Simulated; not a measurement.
# NaOs3: one candidate structure, part 3 of 3

Where does NaOs3 go from the start given, TiAl3 (D0_22) type (I4/mmm, No. 139)?

DFT PBE, scalar-relativistic, plane waves, PAW. The steps go on from the part before.

### 4 Relaxing cell and atoms (candidate A)

Contents of input.yaml:

```yaml
crystal:
  lattice:
    - [0.0, 3.0869507059, 3.0869507059]
    - [3.0869507059, 0.0, 3.0869507059]
    - [3.0869507059, 3.0869507059, 0.0]
  atoms:
    - { symbol: Na, position: [0.0, 0.0, 0.0] }
    - { symbol: Os, position: [0.5, 0.5, 0.5] }
    - { symbol: Os, position: [0.25, 0.25, 0.25] }
    - { symbol: Os, position: [0.75, 0.75, 0.75] }
basis:
  ecutwfc: 420
kpoints:
  mp_grid: { grid: [14, 14, 14] }
hamiltonian:
  xc: pbe
scf:
  occupations: { method: gaussian, width: 0.1 }
output:
  forces: true
  stress: true
  eigenvalues: true
relax:
  adjacent_minimum: "off"
  f_tol: 0.01
  max_steps: 80
  cell: { stress_tol: 0.05 }
```

Started as:

```bash
> dft run input.yaml --threads 1 --pin off --max-ram 2560MiB --backend cpu --events-out ev --progress --plain --runs-dir out
```

The program printed:

```text
Warning: RAYON_NUM_THREADS=1 ignored (pool sized by the plan → 1); use --threads N
Engine: dft, aarch64-unknown-linux-gnu
Pseudopotentials: kind: paw
Pseudopotential: Na, paw, valence charge 9, recommended cutoff 420 eV (normal), Na.paw
Pseudopotential: Os, paw, valence charge 16, recommended cutoff 420 eV (normal), Os.paw
Functional definition: PBE
  parameter kappa = 0.804
  parameter beta = 0.06672455060314922
  exchange = pbe_x(kappa = kappa, mu = beta*pi^2/3)
  correlation = pbe_c(beta = beta)
Crystal: 4 atoms, lattice volume = 58.833 Å³
Basis set: ecut = 420 eV, 1139 PW (Γ), exchange–correlation on 60×60×60 points (8 copies of the dense FFT grid, shifted against one another)
Bands: 35, of which v1, the nominal top of the filled ones, is band 29 counted from 1 (28 counted from 0)
Symmetry: 48 space group operations
Space group: Fm-3m (ITA 225), of the structure as read, at distance tolerance 3.9e-5 Å
k-points: 104 of 2744
Non-local potential: Na, projectors of the file, l = 0: 3, l = 1: 2, l = 2: 1
Non-local potential: Os, projectors of the file, l = 0: 3, l = 1: 2, l = 2: 2, l = 3: 1
PAW form: soft (Blöchl's): semilocal exchange-correlation on the pseudo side does not see the compensation charge
PAW one-centre angular grid: Na, 110 points (default); XC on 64 Gauss nodes
PAW one-centre angular grid: Os, 590 points (default); XC on 64 Gauss nodes
Initial density: superposition of atomic densities (neutral atoms: chi_scale 0, normalization atom), corrected by the library's trained network
Initial wavefunctions: pseudopotential atomic-orbital guess
Functional: x = pbe(κ = 0.804, μ = 0.2195149727645171), c = pbe(β = 0.06672455060314922)
SCF iter   1: F=—  HF=-35636.241412 eV  |F-HF|=—  |Δ(HF+E_count)|=         —  Δρ=1.80e-2  dr2=3.20e-1  ethr=1.77e-3  ⟨swp⟩=5.2  Hψ=12125  notcnv=0
preconditioner: auto → Kerker (q_TF=auto, 2.714 Å⁻¹)  [metal: Δε(μ)=0.011 eV  Ē_g=9.388 eV  σ=0.100 eV  W_gap=0.06  n_scr=14 (ndim 8)  ℏωp=27.0 eV  f_vac=0.000  D(μ)=4.31/eV (n_scr^D=58)]
SCF iter   2: F=—  HF=-35636.217807 eV  |F-HF|=—  |Δ(HF+E_count)|=   2.36e-2  Δρ=9.45e-3  dr2=9.03e-2  ethr=5.61e-4  ⟨swp⟩=1.0  Hψ=4472  notcnv=0
SCF iter   3: F=—  HF=-35636.207888 eV  |F-HF|=—  |Δ(HF+E_count)|=   9.92e-3  Δρ=7.93e-4  dr2=4.58e-4  ethr=1.58e-4  ⟨swp⟩=1.2  Hψ=3556  notcnv=0
SCF iter   4: F=—  HF=-35636.207887 eV  |F-HF|=—  |Δ(HF+E_count)|=   1.33e-6  Δρ=2.45e-4  dr2=3.82e-5  ethr=8.03e-7  ⟨swp⟩=2.0  Hψ=5124  notcnv=0
SCF iter   5: F=—  HF=-35636.207922 eV  |F-HF|=—  |Δ(HF+E_count)|=   3.46e-5  Δρ=8.40e-5  dr2=7.61e-6  ethr=6.71e-8  ⟨swp⟩=2.0  Hψ=4906  notcnv=0
SCF iter   6: F=—  HF=-35636.207919 eV  |F-HF|=—  |Δ(HF+E_count)|=   3.17e-6  Δρ=3.12e-5  dr2=5.65e-7  ethr=1.34e-8  ⟨swp⟩=2.0  Hψ=5995  notcnv=0
SCF iter   7: F=-35636.207918 eV  HF=-35636.207918 eV  |F-HF|=3.52e-8  |Δ(HF+E_count)|=   2.01e-7  Δρ=7.18e-6  dr2=4.85e-8  ethr=1.75e-10  ⟨swp⟩=7.7  Hψ=12774  notcnv=0
SCF 1 converged in 7 iterations: F = -35636.207918 eV  dr2 = 4.85e-8
relax step   1: F+E_penalty+E_count = -35636.20791830 eV  Δ(F+E_penalty+E_count) = +0.000e0 eV  max|allowed force component| = 1.850e-17 eV/Å  Δτ_max = 0.0000 Å  P = +0.244 GPa  Ω = 58.833 Å³  (7 SCF iters, dr2 threshold 1.00e-7 eV, accepted)
Crystal: 4 atoms, lattice volume = 58.965 Å³
Initial density: handed on by an earlier stage of this run
Initial wavefunctions: those handed on with the density
iter 1 solved again at ethr=5.14e-8 eV; its pass at ethr=3.10e-3 eV (dr2=2.93e-5 eV) is discarded
SCF iter   1: F=—  HF=-35636.207798 eV  |F-HF|=—  |Δ(HF+E_count)|=         —  Δρ=1.94e-4  dr2=3.08e-5  ethr=5.14e-8  ⟨swp⟩=2.0  Hψ=15193  notcnv=0
preconditioner: auto → Kerker (q_TF=auto, 2.713 Å⁻¹)  [metal: Δε(μ)=0.007 eV  Ē_g=9.397 eV  σ=0.100 eV  W_gap=0.04  n_scr=14 (ndim 8)  ℏωp=26.9 eV  f_vac=0.000  D(μ)=4.64/eV (n_scr^D=58)]
SCF iter   2: F=—  HF=-35636.207848 eV  |F-HF|=—  |Δ(HF+E_count)|=   4.93e-5  Δρ=1.08e-4  dr2=9.25e-6  ethr=5.14e-8  ⟨swp⟩=1.0  Hψ=3640  notcnv=0
iter 3 did not close the SCF: its close was put off for the readings that it lacked (scf_convergence_deferred on its scf_iter line)
SCF iter   3: F=-35636.207847 eV  HF=-35636.207847 eV  |F-HF|=7.59e-8  |Δ(HF+E_count)|=   7.60e-7  Δρ=1.67e-5  dr2=1.35e-7  ethr=1.62e-8  ⟨swp⟩=1.1  Hψ=3666  notcnv=0
iter 4 did not close the SCF: its close was put off for the readings that it lacked (scf_convergence_deferred on its scf_iter line)
SCF iter   4: F=-35636.207847 eV  HF=-35636.207847 eV  |F-HF|=1.34e-8  |Δ(HF+E_count)|=   1.38e-8  Δρ=5.29e-6  dr2=2.54e-8  ethr=2.37e-10  ⟨swp⟩=2.0  Hψ=5864  notcnv=0
iter 5 did not close the SCF: its close was put off for the readings that it lacked (scf_convergence_deferred on its scf_iter line)
SCF iter   5: F=-35636.207847 eV  HF=-35636.207847 eV  |F-HF|=2.74e-9  |Δ(HF+E_count)|=   5.47e-9  Δρ=1.64e-6  dr2=3.66e-9  ethr=4.46e-11  ⟨swp⟩=2.4  Hψ=4970  notcnv=0
SCF iter   6: F=-35636.207847 eV  HF=-35636.207847 eV  |F-HF|=6.55e-11  |Δ(HF+E_count)|=   1.54e-9  Δρ=4.69e-7  dr2=1.22e-10  ethr=6.43e-12  ⟨swp⟩=1.6  Hψ=9326  notcnv=0
SCF 2 converged in 6 iterations: F = -35636.207847 eV  dr2 = 1.22e-10
relax step   2: F+E_penalty+E_count = -35636.20784682 eV  Δ(F+E_penalty+E_count) = +7.148e-5 eV  max|allowed force component| = 1.156e-16 eV/Å  Δτ_max = 0.0000 Å  P = -0.294 GPa  Ω = 58.965 Å³  energy of the carried Pulay correction = -5.023e-5 eV  (6 SCF iters, dr2 threshold 1.49e-7 eV, rejected (line search))
Crystal: 4 atoms, lattice volume = 58.893 Å³
iter 1 solved again at ethr=1.40e-8 eV; its pass at ethr=3.10e-3 eV (dr2=7.98e-6 eV) is discarded
SCF iter   1: F=—  HF=-35636.207889 eV  |F-HF|=—  |Δ(HF+E_count)|=         —  Δρ=1.03e-4  dr2=8.35e-6  ethr=1.40e-8  ⟨swp⟩=2.0  Hψ=15197  notcnv=0
preconditioner: auto → Kerker (q_TF=auto, 2.713 Å⁻¹)  [metal: Δε(μ)=0.007 eV  Ē_g=9.406 eV  σ=0.100 eV  W_gap=0.04  n_scr=14 (ndim 8)  ℏωp=26.9 eV  f_vac=0.000  D(μ)=4.63/eV (n_scr^D=58)]
SCF iter   2: F=—  HF=-35636.207937 eV  |F-HF|=—  |Δ(HF+E_count)|=   4.85e-5  Δρ=5.87e-5  dr2=2.66e-6  ethr=1.40e-8  ⟨swp⟩=1.0  Hψ=3640  notcnv=0
SCF iter   3: F=—  HF=-35636.207941 eV  |F-HF|=—  |Δ(HF+E_count)|=   3.96e-6  Δρ=6.46e-6  dr2=2.50e-8  ethr=4.67e-9  ⟨swp⟩=1.2  Hψ=3699  notcnv=0
SCF iter   4: F=—  HF=-35636.207941 eV  |F-HF|=—  |Δ(HF+E_count)|=  5.82e-10  Δρ=2.23e-6  dr2=5.88e-9  ethr=4.38e-11  ⟨swp⟩=2.2  Hψ=5136  notcnv=0
SCF iter   5: F=—  HF=-35636.207941 eV  |F-HF|=—  |Δ(HF+E_count)|=   1.96e-9  Δρ=9.12e-7  dr2=5.56e-10  ethr=1.03e-11  ⟨swp⟩=2.0  Hψ=5540  notcnv=0
SCF iter   6: F=-35636.207941 eV  HF=-35636.207941 eV  |F-HF|=2.18e-11  |Δ(HF+E_count)|=  2.04e-10  Δρ=2.30e-7  dr2=3.45e-11  ethr=1.00e-12  ⟨swp⟩=3.0  Hψ=13650  notcnv=0
SCF 3 converged in 6 iterations: F = -35636.207941 eV  dr2 = 3.45e-11
relax step   3: F+E_penalty+E_count = -35636.20794112 eV  Δ(F+E_penalty+E_count) = -2.282e-5 eV  max|allowed force component| = 1.018e-16 eV/Å  Δτ_max = 0.0000 Å  P = -0.000 GPa  Ω = 58.893 Å³  energy of the carried Pulay correction = -2.275e-5 eV  (6 SCF iters, accepted)
Initial wavefunctions: pseudopotential atomic-orbital guess (no wavefunctions were taken with the density)
iter 1 solved again at ethr=4.55e-8 eV; its pass at ethr=3.10e-3 eV (dr2=2.59e-5 eV) is discarded
SCF iter   1: F=—  HF=-35636.207911 eV  |F-HF|=—  |Δ(HF+E_count)|=         —  Δρ=3.83e-6  dr2=4.18e-9  ethr=4.55e-8  ⟨swp⟩=3.0  Hψ=21106  notcnv=0
eigensolver tolerance schedule: the retry pair's looser diagonalisation over-reported the residual by 6199.54 of it (diagonalisation noise at 0.10 of the residual, at the tolerance the schedule requests for it); recorded, not acted on — ethr = c·dr2/N_el stays at c = 1.0e-1
SCF iter   2: F=—  HF=-35636.207961 eV  |F-HF|=—  |Δ(HF+E_count)|=   5.02e-5  Δρ=1.86e-6  dr2=6.80e-10  ethr=7.34e-12  ⟨swp⟩=3.1  Hψ=8183  notcnv=0
SCF iter   3: F=—  HF=-35636.207961 eV  |F-HF|=—  |Δ(HF+E_count)|=  1.60e-10  Δρ=1.24e-6  dr2=2.86e-10  ethr=1.19e-12  ⟨swp⟩=2.0  Hψ=4992  notcnv=0
iter 4 did not close the SCF: its close was put off for the readings that it lacked (scf_convergence_deferred on its scf_iter line)
SCF iter   4: F=-35636.207961 eV  HF=-35636.207961 eV  |F-HF|=0.00e0  |Δ(HF+E_count)|=  2.69e-10  Δρ=1.99e-7  dr2=9.64e-12  ethr=1.00e-12  ⟨swp⟩=2.0  Hψ=5007  notcnv=0
iter 5 did not close the SCF: its close was put off for the readings that it lacked (scf_convergence_deferred on its scf_iter line)
SCF iter   5: F=-35636.207961 eV  HF=-35636.207961 eV  |F-HF|=0.00e0  |Δ(HF+E_count)|=  7.28e-12  Δρ=4.87e-8  dr2=1.51e-12  ethr=1.00e-12  ⟨swp⟩=1.0  Hψ=3640  notcnv=0
iter 6 did not close the SCF: its close was put off for the readings that it lacked (scf_convergence_deferred on its scf_iter line)
SCF iter   6: F=-35636.207961 eV  HF=-35636.207961 eV  |F-HF|=7.28e-12  |Δ(HF+E_count)|=  7.28e-12  Δρ=3.37e-8  dr2=5.74e-13  ethr=1.00e-12  ⟨swp⟩=1.0  Hψ=3640  notcnv=0
iter 7 did not close the SCF: its close was put off for the readings that it lacked (scf_convergence_deferred on its scf_iter line)
SCF iter   7: F=-35636.207961 eV  HF=-35636.207961 eV  |F-HF|=0.00e0  |Δ(HF+E_count)|=    0.00e0  Δρ=1.59e-8  dr2=1.10e-13  ethr=1.00e-12  ⟨swp⟩=1.0  Hψ=3640  notcnv=0
SCF iter   8: F=-35636.207961 eV  HF=-35636.207961 eV  |F-HF|=0.00e0  |Δ(HF+E_count)|=  7.28e-12  Δρ=1.67e-9  dr2=1.10e-15  ethr=1.00e-12  ⟨swp⟩=1.0  Hψ=7700  notcnv=0
SCF 4 converged in 8 iterations: F = -35636.207961 eV  dr2 = 1.10e-15
relax step   4: F+E_penalty+E_count = -35636.20796117 eV  Δ(F+E_penalty+E_count) = -2.004e-5 eV  max|allowed force component| = 9.599e-17 eV/Å  Δτ_max = 0.0000 Å  P = -0.001 GPa  Ω = 58.893 Å³  stress off target by 9.09e-4 GPa  SCF on the basis re-selected at this cell (its energy is not comparable with the rows above)  (8 SCF iters)
basis re-selected at this cell: Δ(F+E_penalty+E_count) = -2.004e-5 eV, ΔP = -0.000 GPa vs the last step (what re-selecting the basis moved, of the pressure what is left beyond the Pulay correction that the steps carried, after the strain that the cell walked since its last selection, with what the two solves' SCF thresholds leave and, on support functions, any second-order correction that the steps lacked; it is no measure of the basis error at this ecutwfc). This SCF's stress stands 9.09e-4 GPa from its target on what of the cell is left free (relax.cell.stress_tol is 5.00e-2 GPa) and its largest allowed force component is 9.60e-17 eV/Å (relax.f_tol is 1.00e-2 eV/Å): within both
SCF converged after 8 iterations
Free energy (F): -35636.207961 eV
Harris-Foulkes:  -35636.207961 eV  (|F-HF|=0.00e0)
Internal energy: -35636.184810 eV  (E = F + TS)
E sigma→0 (E₀):  -35636.196386 eV
Entropy (-TS):   -0.023151 eV (-5.788 meV/atom)
Fermi energy:    19.952405 eV
--- Per-component energies (eV) ---
  E_band       = -532.628232
  E_kinetic    = 1804.808604
  E_local      = -3852.134460  (includes V_loc(G=0)·N_el)
  E_nonlocal   = 110.938224
  E_hartree    = 1484.594940
  E_xc         = -836.953542
  E_vxc        = -899.297880  (∫ρ·V_xc dr)
  E_paw        = -27297.495489  (= ΣΔE_a)
  E_vpaw       = -666.132377  (= ΣTr[D̂ρ^β])
  E_aug_tail   = -0.000223  (compensation charges beyond the density's cutoff)
  E_ewald      = -7049.942864
  E_smearing   = -0.023151  (= −TS)
  E_closure    = -0.000000  (closes the sum)
  Σ components = -35636.207961   (vs F -35636.207961, Δ=0.00e0)
--- Forces (eV/Å), atoms counted from 1 ---
  atom   1  Na     0.00000000    -0.00000000    -0.00000000
  atom   2  Os     0.00000000    -0.00000000    -0.00000000
  atom   3  Os    -0.00000000    -0.00000000    -0.00000000
  atom   4  Os     0.00000000     0.00000000     0.00000000
  max |Σ_I F_I| component: 1.39e-17 eV/Å
--- Stress (GPa, compression-positive) ---
       -0.000909       0.000000       0.000000
        0.000000      -0.000909       0.000000
        0.000000       0.000000      -0.000909
  P = ⅓ Tr σ = -0.0009 GPa (-0.009 kbar)
--- Band table (eV; the first three rows and the last of 104) ---
  k-point 0: bands = ["-67.0132", "-66.1322", "-66.1200", "-31.2336", "-26.4402", "-26.4402", "-26.4402", "-25.6338", "-25.6338", "-25.6338", "-25.4536", "-25.4536", "-25.4536", "-3.2315", "-3.2315", "-3.2315", "10.7900", "14.3740", "14.3740", "16.1619", "16.1619", "16.1619", "16.2151", "16.2151", "16.2151", "20.2531", "20.2531", "20.2993", "20.2993", "20.2993", "21.1260", "21.1260", "26.6215", "28.0843", "28.0843"]
  k-point 1: bands = ["-67.0131", "-66.1321", "-66.1202", "-31.2337", "-26.4416", "-26.4416", "-26.4405", "-25.6313", "-25.6313", "-25.6281", "-25.4591", "-25.4547", "-25.4547", "-3.2322", "-3.2315", "-3.2315", "10.8732", "14.4153", "14.4153", "15.8939", "16.0534", "16.0534", "16.3384", "16.3384", "16.4532", "20.1429", "20.1654", "20.1654", "20.2546", "20.2546", "21.1569", "21.1569", "26.3264", "27.6658", "27.9034"]
  k-point 2: bands = ["-67.0127", "-66.1319", "-66.1207", "-31.2340", "-26.4455", "-26.4455", "-26.4410", "-25.6241", "-25.6241", "-25.6121", "-25.4749", "-25.4580", "-25.4580", "-3.2338", "-3.2314", "-3.2314", "11.1173", "14.5369", "14.5369", "15.6233", "15.9338", "15.9338", "16.5021", "16.5021", "16.6201", "19.7571", "19.8512", "19.8512", "20.2352", "20.2352", "21.1972", "21.1972", "25.2847", "27.6021", "27.6021"]
  k-point 103: bands = ["-67.0100", "-66.1284", "-66.1272", "-31.2363", "-26.5012", "-26.4561", "-26.4302", "-25.6553", "-25.5239", "-25.5146", "-25.5103", "-25.4970", "-25.4937", "-3.2376", "-3.2332", "-3.2271", "14.1090", "14.2312", "14.4498", "15.0143", "15.8256", "16.5453", "16.9446", "17.2100", "17.2736", "17.7643", "18.9907", "19.0081", "20.3330", "20.5835", "20.7792", "20.9224", "21.9365", "22.0767", "22.1136"]
--- Relaxed structure (3 steps of the walk, 2 accepted, 1 SCFs on fresh bases) ---
  F+E_penalty+E_count = -35636.20796117 eV   max|allowed force component| = 9.599e-17 eV/Å   (the final SCF, on the basis selected at the relaxed cell)
  cell:  # Å, volume = 58.8927 Å³
    - [1.464919459457482e-34, 3.087999260852922, 3.087999260852922]
    - [3.087999260852922, -1.528611609868677e-34, 3.087999260852922]
    - [3.087999260852922, 3.087999260852922, 7.006136545231435e-35]
  atoms:
    - { symbol: Na, position: [1.9750549805062026e-36, -1.1830020834394479e-36, -2.7163352559661136e-36] }
    - { symbol: Os, position: [0.5, 0.5, 0.5] }
    - { symbol: Os, position: [0.25, 0.25, 0.25] }
    - { symbol: Os, position: [0.7500000000000001, 0.7500000000000001, 0.7500000000000001] }
```

It took 39 s on 1 thread of Arm Neoverse V1, shared host; peak memory 0.44 GiB.

Relaxation path:

```
step  energy from step 1 (eV/cell)  largest force component (eV/Å)  pressure (GPa)  volume (Å³)
   1                        0.0000                          0.0000            0.24        58.83
   2                        0.0001                          0.0000           -0.29        58.97
   3                        0.0000                          0.0000            0.00        58.89
   4                        0.0000                          0.0000            0.00        58.89
```

Step 1 is the start. Step 4 repeats the geometry before it on a plane-wave basis chosen anew for that cell, so its energy need not be comparable with the rows above. Step 2 was tried and not accepted.

Lengths and angles in the start's conventional setting:

|  | before | after | change |
| --- | --- | --- | --- |
| a (Å) | 6.174 | 6.176 | 0.0 % |
| b (Å) | 6.174 | 6.176 | 0.0 % |
| c (Å) | 6.174 | 6.176 | 0.0 % |
| volume (Å³/atom) | 14.71 | 14.72 | +0.1 % |
| shortest distance (Å) | 2.673 | 2.674 | 0.0 % |
| space group (0.01 Å) | Fm-3m | Fm-3m | same |

Forces and stress were held to the start's 48 operations: a distortion of lower symmetry was not tested.

### 5 Changed: chi_scale 0.1

Contents of input.yaml:

```yaml
crystal:
  lattice:
    - [0.0, 3.0879992609, 3.0879992609]
    - [3.0879992609, 0.0, 3.0879992609]
    - [3.0879992609, 3.0879992609, 0.0]
  atoms:
    - { symbol: Na, position: [0.0, 0.0, 0.0] }
    - { symbol: Os, position: [0.5, 0.5, 0.5] }
    - { symbol: Os, position: [0.25, 0.25, 0.25] }
    - { symbol: Os, position: [0.75, 0.75, 0.75] }
basis:
  ecutwfc: 420
kpoints:
  mp_grid: { grid: [14, 14, 14] }
hamiltonian:
  xc: pbe
scf:
  occupations: { method: gaussian, width: 0.1 }
  initial_density: { chi_scale: 0.1 }
output:
  forces: true
  eigenvalues: true
  stress: true
```

Started as:

```bash
> dft run input.yaml --threads 1 --pin off --max-ram 2560MiB --backend cpu --events-out ev --progress --plain --runs-dir out
```

The program printed, cut to the lines that bear on the results:

```text
Warning: RAYON_NUM_THREADS=1 ignored (pool sized by the plan → 1); use --threads N
[...]
[... 4 set-up lines as earlier in the session ...]
[...]
Crystal: 4 atoms, lattice volume = 58.893 Å³
[...]
--- Forces (eV/Å), atoms counted from 1 ---
  atom   1  Na     0.00000000    -0.00000000     0.00000000
  atom   2  Os     0.00000000    -0.00000000    -0.00000000
  atom   3  Os     0.00000000    -0.00000000    -0.00000000
  atom   4  Os     0.00000000     0.00000000     0.00000000
[...]
--- Stress (GPa, compression-positive) ---
       -0.000610      -0.000000      -0.000000
       -0.000000      -0.000610       0.000000
        0.000000      -0.000000      -0.000610
  P = ⅓ Tr σ = -0.0006 GPa (-0.006 kbar)
--- Band table (eV; the first three rows and the last of 104) ---
[...]
```

Wall time 9.6 s (1 thread of Arm Neoverse V1, shared host); peak memory 0.4 GiB.

```
    run     ending  energy change  pressure (GPa)  gap (eV)  force (eV/Å)  cycles   time
 step 4  converged              0             0.0      0.00          0.00       -   39 s
variant  converged   0.0 meV/atom             0.0      0.00          0.00       8  9.6 s
```

Same state: the changed start leaves the energy within 0.5 meV/atom.

### 6 Ranking

What follows sums up all 3 parts. Changes of volume or cell count from the first structure of part 1.

Formation energies count from the elements, computed with the same settings in runs not shown here.

Rows marked E are candidates relaxed earlier by the same steps.

```
candidate                                 start  space group at the end  atoms  volume (Å³/atom)  energy above the lowest (meV/atom)  gap on the mesh (eV)  formation energy (eV/atom)
        A  TiAl3 (D0_22) type (I4/mmm, No. 139)                   Fm-3m      4             14.72                                 0.0                  0.00                      +0.965
       E1     BiF3 (D0_3) type (Fm-3m, No. 225)                   Fm-3m      4             14.72                                 0.0                  0.00                      +0.965
       E2            ReO3 type (Pm-3m, No. 221)                   Pm-3m      4             22.97                              3659.2                  0.00                      +4.624
```

In words: A and E1 end within 0.1 meV/atom of each other in the same space group, most likely the same structure. Other structures, not tried here, may lie lower. Candidate A ended in another space group than at the start: I4/mmm to Fm-3m. The lowest formation energy here, +0.97 eV/atom, is positive, so the elements lie lower than the structures tried; another structure of the compound can lie lower. The runs treat Os without spin-orbit coupling.
